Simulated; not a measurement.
# AcBr2 (CdI2 type): response to moved atoms and strain

Aim: move atoms of AcBr2 (CdI2 type) or strain its cell, and read the forces, the stress and the rise in energy. The start comes from a prototype table, not from a measured structure.

Method: DFT PBE, scalar-relativistic, plane waves, PAW.

10 further runs of the same task are left out: 1 that didn't finish, 9 set aside as unsound or not needed.

## 1. The structure to begin with

The structure is trigonal, space group P-3m1 (No. 164). Conventional cell: a = 4.176 Å, b = 4.176 Å, c = 8.887 Å, α = 90.00°, β = 90.00°, γ = 120.00°. Around Ac (site symmetry -3m) lie 6 Br at 3.16 Å. Br (site symmetry 3m) has 3 Ac at 3.16 Å as nearest neighbours.

Coordinates:

```cif
data_structure
_symmetry_space_group_name_H-M 'P-3m1'
_symmetry_Int_Tables_number 164
_cell_length_a 4.1764
_cell_length_b 4.1764
_cell_length_c 8.8870
_cell_angle_alpha 90.000
_cell_angle_beta 90.000
_cell_angle_gamma 120.000
_cell_volume 134.24
loop_
_atom_site_label
_atom_site_type_symbol
_atom_site_symmetry_multiplicity
_atom_site_Wyckoff_symbol
_atom_site_fract_x
_atom_site_fract_y
_atom_site_fract_z
_atom_site_occupancy
Ac1 Ac 1 a 0.00000 0.00000 0.00000 1
Br1 Br 2 d 0.33333 0.66667 0.23068 1
```

An earlier run at PBE left this cell at 44.748 Å³/atom and 0.00 GPa (10×10×4 mesh).

The changes: atom 3 (Br) moved 0.2 Å along z; atom 1 (Ac) moved 0.05 Å along x; strain e1 = -0.01, atoms carried along; strain e5 = +0.02, atoms carried along; all atoms moved at random (σ = 0.15 Å), cell strained at random (1 %); all atoms moved at random (σ = 0.1 Å), cell strained at random (1 %).

## 2. Atom 3 (Br) moved 0.2 Å along z

Input file input.yaml:

```yaml
crystal:
  lattice:
    - [4.1764287219, -1.0e-10, 0.0]
    - [-2.0882143608, 3.6168933703, 0.0]
    - [0.0, 0.0, 8.8869611624]
  atoms:
    - { symbol: Ac, position: [0.0, 0.0, 0.0] }
    - { symbol: Br, position: [0.3333333333, 0.6666666667, 0.2306770966] }
    - { symbol: Br, position: [0.6666666667, 0.3333333333, 0.791827784] }
basis:
  ecutwfc: 600
  ecutrho_ratio: 5
kpoints:
  mp_grid: { grid: [10, 10, 4] }
hamiltonian:
  xc: pbe
scf:
  occupations: { method: gaussian, width: 0.05 }
output:
  forces: true
  stress: true
  eigenvalues: true
  write_density: true
  write_potential: true
  elf: true
  volumetric_format: npy
```

Started as:

```sh
dft run input.yaml --threads 2 --pin off --max-ram 3072MiB --backend cpu --events-out ev --progress --plain --runs-dir out
```

Output, cut to the lines that bear on the results:

```text
Warning: RAYON_NUM_THREADS=2 ignored (pool sized by the plan → 2); use --threads N
[...]
Pseudopotentials: kind: paw
Pseudopotential: Ac, paw, valence charge 21, recommended cutoff 590 eV (normal), Ac.paw
Pseudopotential: Br, paw, valence charge 7, recommended cutoff 420 eV (normal), Br.paw
Functional definition: PBE
[...]
Crystal: 3 atoms, lattice volume = 134.244 Å³
Basis set: ecut = 600 eV, 4529 PW (Γ), exchange–correlation on 80×80×160 points (8 copies of the dense FFT grid, shifted against one another)
Bands: 22, of which v1, the nominal top of the filled ones, is band 18 counted from 1 (17 counted from 0)
Symmetry: 6 space group operations
Space group: P3m1 (ITA 156), of the structure as read, at distance tolerance 5.1e-5 Å
k-points: 50 of 400 (time reversal used)
[...]
SCF iter   1: F=—  HF=-21612.486343 eV  |F-HF|=—  |Δ(HF+E_count)|=         —  Δρ=7.30e-2  dr2=3.59e1  ethr=3.10e-3  ⟨swp⟩=15.4  Hψ=9444  notcnv=0
[...]
SCF iter  11: F=-21605.915141 eV  HF=-21605.915141 eV  |F-HF|=2.04e-9  |Δ(HF+E_count)|=   7.66e-7  Δρ=6.60e-6  dr2=5.97e-8  ethr=2.86e-10  ⟨swp⟩=19.6  Hψ=13206  notcnv=0
[...]
WARN: The input density's exchange-correlation potential varies sharply where the density is thin. Do not read a vacuum level from v_tot or v_xc, or from such a field of the output density. On a cell that repeats whose density bears no net charge and no dipole along the vacuum's axis use [...]
SCF converged after 11 iterations
Free energy (F): -21605.915141 eV
[...]
E sigma→0 (E₀):  -21605.911865 eV
Entropy (-TS):   -0.006552 eV (-2.184 meV/atom)
Fermi energy:    6.195173 eV
[...]
--- Forces (eV/Å), atoms counted from 1 ---
  atom   1  Ac     0.00000000     0.00000000     1.05094142
  atom   2  Br     0.00000000    -0.00000000    -0.13179015
  atom   3  Br    -0.00000000    -0.00000000    -0.91951651
[...]
--- Stress (GPa, compression-positive) ---
        1.583179       0.000000       0.000000
       -0.000000       1.583179      -0.000000
        0.000000      -0.000000       1.637821
  P = ⅓ Tr σ = 1.6014 GPa (16.014 kbar)
--- Band table (eV; the first three rows and the last of 50) ---
  k-point 0: bands = ["-69.2925", "-69.2925", "-69.2877", "-69.2793", "-69.2793", "-30.1221", "-11.6453", "-10.5902", "-9.6408", "-9.6408", "-8.7829", "0.1348", "1.2455", "1.2455", "1.5439", "2.1309", "2.1309", "6.1326", "7.2796", "7.4205", "7.4205", "8.2316"]
[...]
```

Run time: 21 s. Hardware: 2 threads of an Arm CPU, shared host; peak memory 0.7 GiB.

Result: volume 44.748 Å³/atom, pressure 1.60 GPa, a metal on this mesh.

Forces on the atoms, as numbers:

```tsv
atom	x (eV/Å)	y (eV/Å)	z (eV/Å)
Ac1	0.000	0.000	1.051
Br2	0.000	0.000	-0.132
Br3	0.000	0.000	-0.920
```

Density in a lattice plane of the grid's cell (edges 4.18 and 8.89 Å, at 0.000 of the third edge), which holds Ac.

Values in e/Å³, 12 rows by 6 columns:
```
 2.61  0.92  0.15  0.12  0.15  0.92
 0.17  0.11  0.17  0.26  0.17  0.11
 0.05  0.04  0.13  0.23  0.13  0.04
 0.03  0.01  0.03  0.05  0.03  0.01
 0.01  0.00  0.00  0.01  0.00  0.00
 0.00  0.00  0.00  0.00  0.00  0.00
 0.01  0.00  0.01  0.01  0.01  0.00
 0.03  0.02  0.05  0.09  0.05  0.02
 0.05  0.04  0.15  0.27  0.15  0.04
 0.16  0.10  0.14  0.22  0.14  0.10
 2.60  0.92  0.13  0.09  0.13  0.92
43.88  3.62  0.32  0.06  0.32  3.62
```
Columns run along the first of these edges and rows up along the second, over one cell in 6 and 12 even steps from the bottom left corner. Atoms in the plane (fractional): Ac at (0.00, 0.00).

ELF in the same plane.

Ten even steps from '0' (0.00) to '9' (0.78):
```
248721112784
997313531379
541147874114
001379997310
001489998410
000367876300
000134543100
000001110000
000000000000
000000000000
000000000000
000013331000
000246764200
001478987410
001589998510
001379997310
542136763124
997312321379
248721112784
007831113870
```
Columns run along the first of these edges and rows up along the second, over one cell in 12 and 20 even steps from the bottom left corner. Atoms in the plane (fractional): Ac at (0.00, 0.00).

Both are smooth fields of the valence electrons: close to the nuclei they are not physical.

The highest ELF values outside the cores: 0.90 in the shell around Br, 0.9 Å from Br.

ELF in the plane through atom 1 (Ac) and two of its nearest Br neighbours, 7.2 Å on a side, that atom in the middle and its first bond to the right.

Ten even steps from ' ' (0.00) to '@' (0.89):
```
##**====####++..--%%@@@@##**@@@@@@##++..          
##::    --##**::==%%@@==    --@@@@%%++::          
##::    --##**::--%%@@++    ==@@@@##==..          
####++**####==..--##@@@@%%%%@@@@%%**::            
++********==::..::==##%%%%@@%%%%++::        ......
............    ......::----::::..      ::==++++++
****++==--::........--======--..    ..++##%%%%%%%%
@@@@@@@@%%**::..::**##########**::..==%%@@@@@@@@@@
%%++++%%@@%%==..==##**--..--**##--..**@@@@++::==%%
==    ==@@%%==..==##++      ++##==::**@@%%..    **
++..  **@@@@++..==##**--..--**##--..++@@@@++..==%%
@@@@@@@@@@%%--..::**##########++::..==##@@@@@@@@@@
@@@@@@%%##++..    ..--======--::....::--++**####**
**##**++--..    ....::::::........  ........::....
::::..        ::++##%%%%##**++--....::==********==
            --**%%@@@@@@@@@@%%++....++####**++####
          ::++%%@@@@==..--%%@@##::::**##--    ::##
          --**%%@@%%..    ##@@##::::**##--    ::**
          --**%%@@@@**--**@@@@##::..++####====**##
```
Atoms in the plane (Å from the middle): Br (3.0, 0.0), Ac (2.9, -3.0), Br (-0.3, -3.1), Br (0.2, 3.0), Ac (0.0, 0.0), Br (-3.2, -0.1), Ac (-2.9, 3.0).

## 3. Atom 1 (Ac) moved 0.05 Å along x

Input file input.yaml:

```yaml
crystal:
  lattice:
    - [4.1764287219, -1.0e-10, 0.0]
    - [-2.0882143608, 3.6168933703, 0.0]
    - [0.0, 0.0, 8.8869611624]
  atoms:
    - { symbol: Ac, position: [0.011971951, 0.0, 0.0] }
    - { symbol: Br, position: [0.3333333333, 0.6666666667, 0.2306770966] }
    - { symbol: Br, position: [0.6666666667, 0.3333333333, 0.7693229034] }
basis:
  ecutwfc: 600
  ecutrho_ratio: 5
kpoints:
  mp_grid: { grid: [10, 10, 4] }
hamiltonian:
  xc: pbe
scf:
  occupations: { method: gaussian, width: 0.05 }
output:
  forces: true
  stress: true
  eigenvalues: true
```

Started as:

```sh
dft run input.yaml --threads 2 --pin off --max-ram 3072MiB --backend cpu --events-out ev --progress --plain --runs-dir out
```

Output, cut to the lines that bear on the results:

```text
Warning: RAYON_NUM_THREADS=2 ignored (pool sized by the plan → 2); use --threads N
[...]
[... 4 set-up lines as earlier in the session ...]
[...]
Crystal: 3 atoms, lattice volume = 134.244 Å³
Basis set: ecut = 600 eV, 4529 PW (Γ), exchange–correlation on 80×80×160 points (8 copies of the dense FFT grid, shifted against one another)
Bands: 22, of which v1, the nominal top of the filled ones, is band 18 counted from 1 (17 counted from 0)
Symmetry: 2 space group operations
Space group: C2 (ITA 5), of the structure as read, at distance tolerance 5.1e-5 Å
k-points: 117 of 400 (time reversal used)
[...]
SCF iter   1: F=—  HF=-21613.043241 eV  |F-HF|=—  |Δ(HF+E_count)|=         —  Δρ=7.76e-2  dr2=4.27e1  ethr=3.10e-3  ⟨swp⟩=14.4  Hψ=21358  notcnv=0
[...]
SCF iter  11: F=-21605.997420 eV  HF=-21605.997420 eV  |F-HF|=3.94e-8  |Δ(HF+E_count)|=   2.55e-7  Δρ=5.17e-6  dr2=4.30e-8  ethr=2.86e-10  ⟨swp⟩=12.4  Hψ=19359  notcnv=0
[...]
SCF converged after 11 iterations
Free energy (F): -21605.997420 eV
[...]
E sigma→0 (E₀):  -21605.994602 eV
Entropy (-TS):   -0.005637 eV (-1.879 meV/atom)
Fermi energy:    6.006530 eV
[...]
--- Forces (eV/Å), atoms counted from 1 ---
  atom   1  Ac    -0.18249017     0.00000000    -0.00000000
  atom   2  Br     0.09126020    -0.00379742     0.00693998
  atom   3  Br     0.09126020     0.00379742    -0.00693998
[...]
--- Stress (GPa, compression-positive) ---
        0.065648      -0.000000      -0.000000
       -0.000000       0.058049      -0.018580
       -0.000000      -0.018580      -0.051898
  P = ⅓ Tr σ = 0.0239 GPa (0.239 kbar)
--- Band table (eV; the first three rows and the last of 117) ---
[... band rows left out ...]
[...]
```

It took 38 s on 2 threads of an Arm CPU, shared host; peak memory 0.91 GiB.

This gives: volume 44.748 Å³/atom, pressure 0.02 GPa, a metal on this mesh.

Forces on the atoms, as numbers:

```tsv
atom	x (eV/Å)	y (eV/Å)	z (eV/Å)
Ac1	-0.182	0.000	0.000
Br2	0.091	-0.004	0.007
Br3	0.091	0.004	-0.007
```

(Continued in part 2 of 2.)
